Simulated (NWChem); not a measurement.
# the pair CH4OSi···H2O, step by step

Aim: a single-point energy (singlet CH6O2Si, SVWN5/6-31G*), then a single-point energy (singlet CH4OSi, SVWN5/6-31G*), then the energy (singlet H2O, SVWN5/6-31G*), then a single-point energy (singlet CH4OSi, SVWN5/6-31G*), then the energy (singlet H2O, SVWN5/6-31G*) of CH6O2Si and its partners. 

The calculation is run with NWChem 7.3.0.

## (1) The structure to begin with

CH6O2Si: 10 atoms, total charge 0, spin state singlet. The two molecules were placed rigidly side by side, at 0.9 times their contact distance; the pair isn't optimised.

Bond lengths: C1–O2 1.410 Å, O2–Si3 1.639 Å, C1–H4 1.092 Å, C1–H5 1.095 Å, C1–H6 1.092 Å, Si3–H7 1.552 Å, O8–H9 0.960 Å, O8–H10 0.960 Å. Angles: C1–O2–Si3 130.6°, O2–C1–H4 109.2°, O2–C1–H5 110.9°, O2–C1–H6 109.2°, O2–Si3–H7 97.1°, H4–C1–H5 109.5°, H4–C1–H6 108.5°, H5–C1–H6 109.5°, H9–O8–H10 105.1°.

## (2) The energy at SVWN5/6-31G(d) (spherical functions) (run 1)

File input.nw:

```
start input
memory total 2200 mb

geometry units angstrom noautosym nocenter noautoz
  C    -0.521130    0.495230   -0.331970
  O    -0.451930   -0.436770    0.724130
  Si    0.788170   -1.377570    1.236430
  H    -1.305130    0.190530   -1.028970
  H     0.435070    0.557230   -0.862170
  H    -0.778030    1.477230    0.071930
  H     1.832970   -0.905870    0.190630
  O    -0.427640   -2.511610   -1.738600
  H    -1.229990   -2.093910   -2.058780
  H    -0.667990   -2.898190   -0.893930
end

basis spherical bse
  * library 6-31G*
end

dft
  xc slater vwn_5
  grid fine
  convergence energy 1e-08
  maxiter 100
  mulliken
  print low
end

task dft energy
```

Command:

```console
nwchem input.nw > input.out
```

The program printed:

```text
[...]
 d= 0,ls=0.0,diis     1   -478.8413024503 -6.40D+02  2.39D-02  1.08D+00     1.3
[...]
 d= 0,ls=0.0,diis    12   -478.9395721152 -3.96D-10  1.74D-07  2.74D-10    10.0
         Total DFT energy =     -478.939572115158
      One electron energy =     -983.269495970742
           Coulomb energy =      386.439070463446
    Exchange-Corr. energy =      -43.045347165554
 Nuclear repulsion energy =      160.936200557692
[...]
      Total Density - Mulliken Population Analysis
     ---------------------------------------------
    Atom       Charge   Shell Charges
 -----------   ------   -------------------------------------------------------
    1 C    6     6.30   2.00  0.67  2.11  0.58  0.89  0.06
    2 O    8     8.42   2.00  0.89  2.92  0.91  1.68  0.02
    3 Si  14    13.76   2.00  2.00  5.95  1.20  1.41  0.63  0.43  0.15
    4 H    1     0.83   0.51  0.33
    5 H    1     0.81   0.50  0.32
    6 H    1     0.81   0.50  0.31
    7 H    1     1.10   0.47  0.63
    8 O    8     8.79   2.00  0.89  2.93  1.01  1.94  0.03
    9 H    1     0.58   0.46  0.12
   10 H    1     0.58   0.46  0.12
[...]
```

Wall time 11 s (1 thread of Intel Xeon Platinum 8488C (Sapphire Rapids), shared host); peak memory 0.11 GiB.

## (3) CH4OSi: a single-point energy at SVWN5/6-31G(d) (spherical functions) (run 2)

File ch4osi.nw:

```
start ch4osi
memory total 2200 mb
charge 0
geometry units angstroms noautosym nocenter noautoz
  C       -0.521130       0.495230      -0.331970
  O       -0.451930      -0.436770       0.724130
  Si       0.788170      -1.377570       1.236430
  H       -1.305130       0.190530      -1.028970
  H        0.435070       0.557230      -0.862170
  H       -0.778030       1.477230       0.071930
  H        1.832970      -0.905870       0.190630
end
basis spherical bse
  * library 6-31G*
end
dft
  xc slater vwn_5
  grid fine
  convergence energy 1e-08
  maxiter 100
  mulliken
  print low
end
task dft energy
```

Command:

```console
nwchem ch4osi.nw > ch4osi.out
```

The program printed:

```text
[...]
 d= 0,ls=0.0,diis     1   -403.0275549654 -5.04D+02  2.66D-02  6.45D-01     0.7
[...]
 d= 0,ls=0.0,diis    11   -403.0894491951 -7.98D-10  1.37D-07  7.04D-11     5.1
         Total DFT energy =     -403.089449195071
      One electron energy =     -758.934922485704
           Coulomb energy =      289.049057946793
    Exchange-Corr. energy =      -34.273496455312
 Nuclear repulsion energy =      101.069911799152
[...]
      Total Density - Mulliken Population Analysis
     ---------------------------------------------
    Atom       Charge   Shell Charges
 -----------   ------   -------------------------------------------------------
    1 C    6     6.31   2.00  0.67  2.11  0.59  0.90  0.06
    2 O    8     8.41   2.00  0.89  2.92  0.91  1.68  0.02
    3 Si  14    13.72   2.00  2.00  5.95  1.21  1.40  0.62  0.40  0.15
    4 H    1     0.81   0.50  0.30
    5 H    1     0.83   0.50  0.32
    6 H    1     0.81   0.50  0.30
    7 H    1     1.12   0.48  0.65
[...]
```

It took 6 s on 1 thread of Intel Xeon Platinum 8488C (Sapphire Rapids), shared host; peak memory 0.11 GiB.

## (4) H2O: the energy at SVWN5/6-31G(d) (spherical functions) (run 3)

File struct.nw:

```
start struct
memory stack 880 mb heap 220 mb global 1100 mb

geometry units angstrom noautosym nocenter noautoz
   O    -0.427640   -2.511610   -1.738600
   H    -1.229990   -2.093910   -2.058780
   H    -0.667990   -2.898190   -0.893930
end

basis spherical bse
   O library 6-31G*
   H library 6-31G*
end

dft
   xc slater vwn_5
   grid fine
   convergence energy 1e-08
   iterations 100
   mulliken
   print low
end

task dft
```

Command:

```console
nwchem struct.nw > struct.out
```

The program printed:

```text
[...]
 d= 0,ls=0.0,diis     1    -75.8043165335 -8.50D+01  4.44D-02  4.54D-01     0.1
[...]
 d= 0,ls=0.0,diis     7    -75.8410589822 -7.99D-10  1.93D-07  7.06D-11     0.3
         Total DFT energy =      -75.841058982209
      One electron energy =     -123.048303099416
           Coulomb energy =       46.816024301883
    Exchange-Corr. energy =       -8.780082839848
 Nuclear repulsion energy =        9.171302655172
[...]
      Total Density - Mulliken Population Analysis
     ---------------------------------------------
    Atom       Charge   Shell Charges
 -----------   ------   -------------------------------------------------------
    1 O    8     8.82   2.00  0.88  2.93  1.01  1.97  0.03
    2 H    1     0.59   0.46  0.13
    3 H    1     0.59   0.46  0.13
[...]
```

It took 0.91 s on 1 thread of Intel Xeon Platinum 8488C (Sapphire Rapids), shared host; peak memory 0.1 GiB.

## (5) CH4OSi among ghost functions: a single-point energy at SVWN5/6-31G(d) (spherical functions, with ghost functions) (run 4)

File sp.nw:

```
echo
start sp
title "CH4OSi"
memory total 2200 mb
charge 0

geometry noautosym nocenter noautoz
 C     -0.521130     0.495230    -0.331970
 O     -0.451930    -0.436770     0.724130
 Si     0.788170    -1.377570     1.236430
 H     -1.305130     0.190530    -1.028970
 H      0.435070     0.557230    -0.862170
 H     -0.778030     1.477230     0.071930
 H      1.832970    -0.905870     0.190630
 bqO     -0.427640    -2.511610    -1.738600
 bqH     -1.229990    -2.093910    -2.058780
 bqH     -0.667990    -2.898190    -0.893930
end

basis spherical bse
 C library 6-31G*
 O library 6-31G*
 Si library 6-31G*
 H library 6-31G*
 bqO library O 6-31G*
 bqH library H 6-31G*
end

dft
 xc slater vwn_5
 grid fine
 convergence energy 1e-08
 maxiter 100
 mulliken
 print low
end

task dft energy
```

Command:

```console
nwchem sp.nw > sp.out
```

The program printed:

```text
[...]
 d= 0,ls=0.0,diis     1   -403.0281266103 -5.04D+02  1.99D-02  6.46D-01     1.2
[...]
 d= 0,ls=0.0,diis    11   -403.0900174111 -8.06D-10  1.07D-07  7.14D-11     8.8
         Total DFT energy =     -403.090017411051
      One electron energy =     -758.928249433588
           Coulomb energy =      289.040627869039
    Exchange-Corr. energy =      -34.272307645654
 Nuclear repulsion energy =      101.069911799152
[...]
      Total Density - Mulliken Population Analysis
     ---------------------------------------------
    Atom       Charge   Shell Charges
 -----------   ------   -------------------------------------------------------
    1 C    6     6.32   2.00  0.67  2.11  0.59  0.90  0.06
    2 O    8     8.42   2.00  0.89  2.92  0.91  1.68  0.02
    3 Si  14    13.71   2.00  2.00  5.95  1.21  1.40  0.61  0.39  0.15
    4 H    1     0.80   0.50  0.30
    5 H    1     0.83   0.50  0.32
    6 H    1     0.81   0.50  0.30
    7 H    1     1.12   0.48  0.65
    8 X    0     0.00  -0.00 -0.00 -0.00 -0.00  0.00  0.00
    9 X    0     0.00  -0.00  0.00
   10 X    0     0.01  -0.00  0.01
[...]
```

Wall time 9.6 s (1 thread of Intel Xeon Platinum 8488C (Sapphire Rapids), shared host); peak memory 0.11 GiB.

## (6) H2O among ghost functions: the energy at SVWN5/6-31G(d) (spherical functions, with ghost functions) (run 5)

File h2o.nw:

```
echo
start h2o
title "H2O energy"
memory stack 880 mb heap 220 mb global 1100 mb

geometry units bohr noautosym nocenter noautoz
  O     -0.80812248    -4.74625503    -3.28547784
  H     -2.32434424    -3.95691643    -3.89053035
  H     -1.26231815    -5.47678536    -1.68928287
  bqC     -0.984793     0.935849    -0.627332
  bqO     -0.854024    -0.825376     1.368407
  bqSi     1.489425    -2.603230     2.336514
  bqH     -2.466338     0.360050    -1.944471
  bqH      0.822163     1.053012    -1.629265
  bqH     -1.470264     2.791560     0.135928
  bqH      3.463811    -1.711846     0.360238
end

basis spherical bse
  O library 6-31G*
  H library 6-31G*
  bqC library C 6-31G*
  bqO library O 6-31G*
  bqSi library Si 6-31G*
  bqH library H 6-31G*
end

dft
  xc slater vwn_5
  grid fine
  convergence energy 1e-08
  maxiter 100
  mulliken
  print low
end

task dft energy
```

Command:

```console
nwchem h2o.nw > h2o.out
```

The program printed:

```text
[...]
 d= 0,ls=0.0,diis     1    -75.8081302791 -8.50D+01  1.25D-02  4.49D-01     1.0
[...]
 d= 0,ls=0.0,diis     7    -75.8457140091 -1.52D-09  1.43D-07  3.57D-10     5.7
         Total DFT energy =      -75.845714009078
      One electron energy =     -122.975331437059
           Coulomb energy =       46.726793000677
    Exchange-Corr. energy =       -8.768477550247
 Nuclear repulsion energy =        9.171301977551
[...]
      Total Density - Mulliken Population Analysis
     ---------------------------------------------
    Atom       Charge   Shell Charges
 -----------   ------   -------------------------------------------------------
    1 O    8     8.80   2.00  0.89  2.93  1.01  1.95  0.03
    2 H    1     0.58   0.46  0.12
    3 H    1     0.58   0.46  0.12
    4 X    0     0.00   0.00  0.00 -0.00 -0.00  0.00 -0.00
    5 X    0    -0.00   0.00  0.00 -0.00 -0.00  0.00  0.00
    6 X    0     0.04  -0.00 -0.00  0.00 -0.00 -0.00  0.01  0.02  0.00
    7 X    0     0.01  -0.00  0.01
    8 X    0     0.00  -0.00  0.00
    9 X    0     0.00   0.00  0.00
   10 X    0    -0.00   0.00 -0.00
[...]
```

Run time: 6.3 s. Hardware: 1 thread of Intel Xeon Platinum 8488C (Sapphire Rapids), shared host; peak memory 0.11 GiB.

## (7) Outcome

| quantity | value |
| --- | --- |
| run 1, SVWN5/6-31G*: total energy | -478.93957 Eh |
| CH4OSi: total energy | -403.08945 Eh |
| H2O: total energy | -75.84106 Eh |
| CH4OSi among ghost functions: total energy | -403.09002 Eh |
| H2O among ghost functions: total energy | -75.84571 Eh |
| interaction energy of the rigid parts CH4OSi and H2O (parts in their own basis; closest atoms 2.51 Å apart) | -0.247 eV |
| interaction energy of the rigid parts CH4OSi and H2O (parts in the whole basis, counterpoise; closest atoms 2.51 Å apart) | -0.105 eV |

The interaction energy of the rigid parts CH4OSi and H2O (parts in their own basis; closest atoms 2.51 Å apart) is −0.25 eV (−23.8 kJ/mol): the parts attract. Without counterpoise this holds the superposition error of the basis. The interaction energy of the rigid parts CH4OSi and H2O (parts in the whole basis, counterpoise; closest atoms 2.51 Å apart) is −0.10 eV (−2.4 kcal/mol): the parts attract. The basis-set superposition error is 13.7 kJ/mol. Mulliken charges (run 1, SVWN5/6-31G*) run from -0.79 on O8 to +0.42 on H9.
